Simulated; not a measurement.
**TePtSe: from a guess to a relaxed structure**

The task: take a trial cell of TePtSe to zero force and stress.

Program: an electronic-structure code. Level of theory: DFT PBE, scalar-relativistic, plane waves, PAW. These are calculated values, not measurements.

1 further run of the same task is left out (it didn't finish).

**1. The structure to begin with**

It takes space group F222 (No. 22, orthorhombic). The conventional cell has a = 7.170 Å, b = 8.110 Å, c = 10.952 Å, α = 90.00°, β = 90.00°, γ = 90.00°. Te (site symmetry 2) has 1 Pt at 2.04 Å as nearest neighbours. Pt (site symmetry 2) is surrounded by 1 Se at 1.49 Å and 1 Te at 2.04 Å. Se (site symmetry 222) is surrounded by 4 Te at 2.82 Å and 4 Pt at 2.98 Å. Se (site symmetry 222) is surrounded by 2 Pt at 1.49 Å.

Structure file:

```
Te Pt Se
1.0
     0.00000    4.05511    5.47580
     3.58485    0.00000    5.47580
     3.58485    4.05511    0.00000
Te Pt Se
2 2 2
Direct
  0.67707 0.67707 0.32293
  0.32293 0.32293 0.67707
  0.86363 0.86363 0.13637
  0.13637 0.13637 0.86363
  0.25000 0.25000 0.25000
  0.00000 0.00000 0.00000
```

A structure generator made this guess: random cell by space group and Wyckoff sites (F222, No. 22). Lengths come from tabulated atomic sizes and are only a guess.

**2. The guess as it stands, on a coarse mesh**

input.yaml

```yaml
crystal:
  lattice:
    - [0.0, 4.05511254, 5.47580007]
    - [3.58484928, 0.0, 5.47580007]
    - [3.58484928, 4.05511254, 0.0]
  atoms:
    - { symbol: Te, position: [0.67706889, 0.67706889, 0.32293111] }
    - { symbol: Te, position: [0.32293111, 0.32293111, 0.67706889] }
    - { symbol: Pt, position: [0.86362984, 0.86362984, 0.13637016] }
    - { symbol: Pt, position: [0.13637016, 0.13637016, 0.86362984] }
    - { symbol: Se, position: [0.25, 0.25, 0.25] }
    - { symbol: Se, position: [0.0, 0.0, 0.0] }
basis:
  ecutwfc: 420
kpoints:
  mp_grid: { grid: [4, 4, 4] }
hamiltonian:
  xc: pbe
scf:
  occupations: { method: gaussian, width: 0.1 }
  lower_state_search: "off"
output:
  forces: true
  stress: true
  eigenvalues: true
```

The run is started by

```bash
dft run input.yaml --threads 4 --pin off --max-ram 8192MiB --backend cpu --events-out ev --progress --plain --runs-dir out
```

Further runs follow: spin check on a coarse mesh; coarse relaxation; full relaxation.

Q: Predict the outcome of this session. Wanted: conventional cell; volume; energy over the elements; gap on the mesh.

**Answer**, as computed:

```
                              quantity                                                                       value
symmetry at the end (tolerance 0.05 Å)                                                   space group F222 (No. 22)
                     conventional cell  a = 5.013 Å, b = 8.795 Å, c = 14.715 Å, α = 90.00°, β = 90.00°, γ = 90.00°
                                volume                                                               27.03 Å³/atom
              energy over the elements                                                               +0.16 eV/atom
                       gap on the mesh                                                                none (metal)
```

In words: The space group F222 (No. 22) is kept, and the volume per atom grows by 1.9 % from the first guess. The formation energy is positive, so the separate elements lie lower. No finished test with a distortion of lower symmetry is shown, so the end may be a saddle point. Spin-orbit coupling is left out for Pt, Te. Where forces pass 15 eV/Å atoms stand far too close, the PAW spheres overlap strongly and those numbers are rough. Other magnetic orders were not searched.

Wall times with 6 atoms in the input, where recorded: PBE single point (3 runs), 4.4 to 19 s each; PBE cell relaxation (2 runs), 1.7 to 4.1 min each. They ran on 4 threads of Arm Neoverse V2. Each time covers all that its run computed. The hosts were shared with other jobs. The program was a development build.
